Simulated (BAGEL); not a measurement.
**One shape, several levels: ZrO (SMILES [O][Zr])**

Aim: a comparison of 3 runs (B3LYP/3-21G, CASCI(6 orbitals)/ANO-RCC-VDZP, CIS/x2c-TZVPall) of ZrO. 

The calculation is run with BAGEL 1.2.2.

3 further runs of the same task are left out: 1 that didn't finish, 2 set aside as unsound or not needed.

**1. The system as given**

ZrO: 2 atoms, total charge 0, spin state singlet. SMILES: `[O][Zr]`. Geometry: the measured bond length.

Bond lengths: O1–Zr2 1.712 Å.

**2. A single-point energy at B3LYP/3-21G (density fitting with AutoAux) (run 1)**

The input, dft.json:

```json
{ "bagel" : [

{
  "title" : "molecule",
  "basis" : "3-21g.json",
  "df_basis" : "3-21g-autoaux.json",
  "angstrom" : true,
  "geometry" : [
    { "atom" : "O", "xyz" : [    0.000000,    0.000000,    0.000000 ] },
    { "atom" : "Zr", "xyz" : [    0.000000,    0.000000,    1.711600 ] }
  ]
},
{
  "title" : "ks",
  "xc_func" : "b3lyp"
},
{
  "title" : "print",
  "file" : "orbitals.molden",
  "orbitals" : true
}

]}
```

The basis set 3-21G is read from a file made from the Basis Set Exchange's data (not shown).

Started as:

```bash
BAGEL_NUM_THREADS=1 BAGEL dft.json > dft.out
```

Standard output:

```text
* using 1 threads per process

  ===============================================================
  ===============================================================

  *** Geometry ***

  { "atom" : "O", "xyz" : [      0.000000,      0.000000,      0.000000 ] },
  { "atom" : "Zr", "xyz" : [      0.000000,      0.000000,      3.234455 ] },

  Number of auxiliary basis functions:      447

  Since a DF basis is specified, we compute 2- and 3-index integrals:
    o Being stored without compression. Storage requirement is 0.007 GB

  Number of basis functions:       45
  Number of electrons      :       48

    * METHOD: MOLECULE                             0.12

  *** Kohn-Sham DFT ***

    * Removing 1983 points whose weight is below 1.00e-10
    * Grid points: 27829

  === Nuclear Repulsion ===
    98.9347437570

       - DIIS with orbital gradients will be used.

  === KS iteration (b3lyp / 3-21g.json) ===
      0      -3571.42921793          0.08141201           0.08
      1      -3546.76668167          0.20201271           0.07
      2      -3573.66283751          0.11024514           0.06
      3      -3589.75490510          0.17379014           0.06
      4      -3592.96600935          0.13883346           0.06
      5      -3596.51653368          0.08808428           0.06
      6      -3596.58480243          0.09603531           0.06
      7      -3595.90640479          0.10580439           0.06
      8      -3589.70111015          0.20354404           0.06
      9      -3598.88400857          0.02404449           0.06
     10      -3598.94271319          0.01159941           0.06
     11      -3598.95949597          0.00339286           0.06
     12      -3598.96082925          0.00224087           0.06
     13      -3598.96158057          0.00003006           0.06
     14      -3598.96158094          0.00001560           0.06
     15      -3598.96158097          0.00000181           0.06
     16      -3598.96158097          0.00000016           0.06
     17      -3598.96158097          0.00000001           0.06
    * SCF iteration converged.

    * Permanent dipole moment:
           (   -0.000000,     0.000000,    -0.522619) a.u.

    * METHOD: KS                                   1.21

    * METHOD: PRINT                                0.01

  ===============================================================
```

It took 1.5 s on 1 thread of Arm Neoverse V1, shared host.

**3. A single-point energy at CASCI(6 orbitals)/ANO-RCC-VDZP (DKH2, density fitting with AutoAux) (run 2)**

The input, calc.json:

```json
{ "bagel": [

{
  "title": "molecule",
  "basis": "ano-rcc-vdzp.json",
  "df_basis": "ano-rcc-vdzp-autoaux.json",
  "angstrom": true,
  "dkh": true,
  "geometry": [
    { "atom": "O", "xyz": [       0.000000,       0.000000,       0.000000 ] },
    { "atom": "Zr", "xyz": [       0.000000,       0.000000,       1.711600 ] }
  ]
},

{ "title": "hf", "charge": 0 },

{ "title": "fci", "nstate": 1, "charge": 0, "ncore": 20, "norb": 6 }

]}
```

The basis set ANO-RCC-VDZP is read from a file made from the Basis Set Exchange's data (not shown).

Started as:

```bash
BAGEL_NUM_THREADS=1 BAGEL calc.json > calc.out
```

Standard output:

```text
* using 1 threads per process

  ===============================================================
  ===============================================================

  *** Geometry ***

  { "atom" : "O", "xyz" : [      0.000000,      0.000000,      0.000000 ] },
  { "atom" : "Zr", "xyz" : [      0.000000,      0.000000,      3.234455 ] },

  Number of auxiliary basis functions:      700

  Since a DF basis is specified, we compute 2- and 3-index integrals:
    o Being stored without compression. Storage requirement is 0.018 GB

  Number of basis functions:       57
  Number of electrons      :       48

    * METHOD: MOLECULE                             0.65

  *** RHF ***

  === Nuclear Repulsion ===
    98.9347437570

      * DIIS with orbital gradients will be used.

  === RHF iteration (ano-rcc-vdzp.json) ===
      0      -3670.21075732          0.04327497           0.07
      1      -3668.19036363          0.09667317           0.07
      2      -3670.79776869          0.00350737           0.07
      3      -3670.80458425          0.00117913           0.07
      4      -3670.80532302          0.00028758           0.07
      5      -3670.80540997          0.00012403           0.07
      6      -3670.80541847          0.00001981           0.07
      7      -3670.80541888          0.00000692           0.07
      8      -3670.80541896          0.00000372           0.07
      9      -3670.80541898          0.00000105           0.07
     10      -3670.80541898          0.00000041           0.07
     11      -3670.80541898          0.00000015           0.07
     12      -3670.80541898          0.00000006           0.07
     13      -3670.80541898          0.00000002           0.07
     14      -3670.80541898          0.00000001           0.07
    * SCF iteration converged.

    * Permanent dipole moment:
           (    0.000000,     0.000000,    -1.362423) a.u.

    * METHOD: HF                                   1.72

  ---------------------------
        FCI calculation
  ---------------------------

  Performs exactly the same way as Knowles & Handy 1984 CPL

  o alpha-beta strings
      length:            30
  o size of the space
      determinant space:  225
      spin-adapted space: 105

  o single displacement lists (alpha)
      length:           180
  o single displacement lists (beta)
      length:           180
 Constructing space of all determinants that can formed by removing 1 electron from 4 alpha and 4 beta electrons.

 Space is made up of 4 determinants.
  o forming links

     guess   0:   closed 1111..               open ......

  === FCI iteration ===

      0  0     -3670.80541898     2.43e-03      0.00
      1  0     -3670.81500217     5.49e-04      0.00
      2  0     -3670.81517816     1.11e-04      0.00
      3  0     -3670.81518086     4.85e-06      0.00
      4  0     -3670.81518087     1.89e-07      0.00
      5  0     -3670.81518087     1.32e-08      0.00
      6  0     -3670.81518087     1.16e-09      0.00
      7  0 *   -3670.81518087     3.11e-11      0.00

     * ci vector, state   0, <S^2> = -0.0000
       2222..     0.9622938500
       222..2    -0.1886982722
       222.2.    -0.1886982715

    * METHOD: FCI                                  0.07

  ===============================================================
```

It took 2.6 s on 1 thread of Arm Neoverse V1, shared host; peak memory 0.22 GiB.

**4. The excited states at CIS/x2c-TZVPall (DKH2, density fitting with AutoAux) (run 3)**

The input, input.json:

```json
{ "bagel" : [

{
  "title" : "molecule",
  "basis" : "x2c-tzvpall.json",
  "df_basis" : "x2c-tzvpall-autoaux.json",
  "dkh" : "true",
  "geometry" : [
    { "atom" : "O", "xyz" : [  0.00000000,  0.00000000,  0.00000000 ] },
    { "atom" : "Zr", "xyz" : [  0.00000000,  0.00000000,  3.23445523 ] }
  ]
},
{ "title" : "hf" },
{ "title" : "cis", "nstate" : 5 }

]}
```

The basis set x2c-TZVPall is read from a file made from the Basis Set Exchange's data (not shown).

Started as:

```bash
BAGEL_NUM_THREADS=1 BAGEL input.json > input.out
```

Standard output:

```text
* using 1 threads per process

  ===============================================================
  ===============================================================

  *** Geometry ***

  { "atom" : "O", "xyz" : [      0.000000,      0.000000,      0.000000 ] },
  { "atom" : "Zr", "xyz" : [      0.000000,      0.000000,      3.234455 ] },

  Number of auxiliary basis functions:      692

  Since a DF basis is specified, we compute 2- and 3-index integrals:
    o Being stored without compression. Storage requirement is 0.049 GB

  Number of basis functions:       94
  Number of electrons      :       48

    * METHOD: MOLECULE                             0.53

  *** RHF ***

  === Nuclear Repulsion ===
    98.9347439507

      * DIIS with orbital gradients will be used.

  === RHF iteration (x2c-tzvpall.json) ===
      0      -3670.09116816          0.03730873           0.12
      1      -3668.44635176          0.08997372           0.12
      2      -3670.63072320          0.00636156           0.12
      3      -3670.64413480          0.00167335           0.12
      4      -3670.64548592          0.00029724           0.12
      5      -3670.64558540          0.00008410           0.12
      6      -3670.64559600          0.00003007           0.12
      7      -3670.64559726          0.00001018           0.12
      8      -3670.64559739          0.00000552           0.12
      9      -3670.64559744          0.00000211           0.12
     10      -3670.64559744          0.00000099           0.12
     11      -3670.64559744          0.00000024           0.12
     12      -3670.64559744          0.00000007           0.12
     13      -3670.64559744          0.00000003           0.12
     14      -3670.64559744          0.00000001           0.12
    * SCF iteration converged.

    * Permanent dipole moment:
           (   -0.000000,     0.000000,    -1.191199) a.u.

    * METHOD: HF                                   2.55

  === CIS iteration ===

        0     0     0.05057448     0.00207651      0.09
        0     1     0.05057448     0.00207651      0.00
        0     2     0.12778452     0.00252710      0.00
        0     3     0.12778452     0.00252710      0.00
        0     4     0.13571350     0.00207270      0.00

        1     0     0.03143468     0.00056976      0.09
        1     1     0.03143468     0.00056976      0.00
        1     2     0.10485630     0.00225258      0.00
        1     3     0.10485630     0.00225258      0.00
[... 39 lines of this table left out ...]
        8 *   1     0.03108729     0.00000062      0.00
        8     2     0.08579456     0.00000054      0.00
        8     3     0.08579456     0.00000054      0.00
        8     4     0.11885090     0.00000046      0.00

    * CIS converged

    * Permanent dipole moment: Transition 0 -> 0
           (    0.000000,     0.000000,     0.000000) a.u.

    * Permanent dipole moment: Transition 0 -> 1
           (    0.000000,    -0.000000,    -0.000000) a.u.

    * Permanent dipole moment: Transition 0 -> 2
           (   -0.408764,    -1.121532,     0.000000) a.u.

    * Permanent dipole moment: Transition 0 -> 3
           (   -1.121532,     0.408764,    -0.000000) a.u.

    * Permanent dipole moment: Transition 0 -> 4
           (   -0.000000,     0.000000,    -1.475393) a.u.

    * METHOD: CIS                                  1.06

  ===============================================================
```

Wall time 4.5 s (1 thread of Arm Neoverse V1, shared host); peak memory 0.18 GiB.

The roots found:

```tsv
excited state	energy (eV)	strength
1	0.846	0.0000
2	0.846	0.0000
3	2.335	0.1630
4	2.335	0.1630
5	3.234	0.3449
```

**5. All runs side by side**

```tsv
run	level	number of roots	correlated orbitals	energy (Eh)	wall time
1	B3LYP/3-21G (density fitting with AutoAux)	–	–	-3598.961581	1.5 s
2	CASCI(6 orbitals)/ANO-RCC-VDZP (DKH2, density fitting with AutoAux)	1	6	-3670.815181	2.6 s
3	CIS/x2c-TZVPall (DKH2, density fitting with AutoAux)	5	–	-3670.645597	4.5 s
```

**6. Results**

| quantity | value |
| --- | --- |
| run 3: ground-state or mean-field energy | -3670.64560 Eh |
| run 3: lowest excitation energy | 0.85 eV |

In words: Some runs of one species differ in core potentials or relativity; totals across that change don't compare. In run 1 relativity is left out where basis or elements ask for it. All runs together took 8.6 s, the longest 4.5 s.
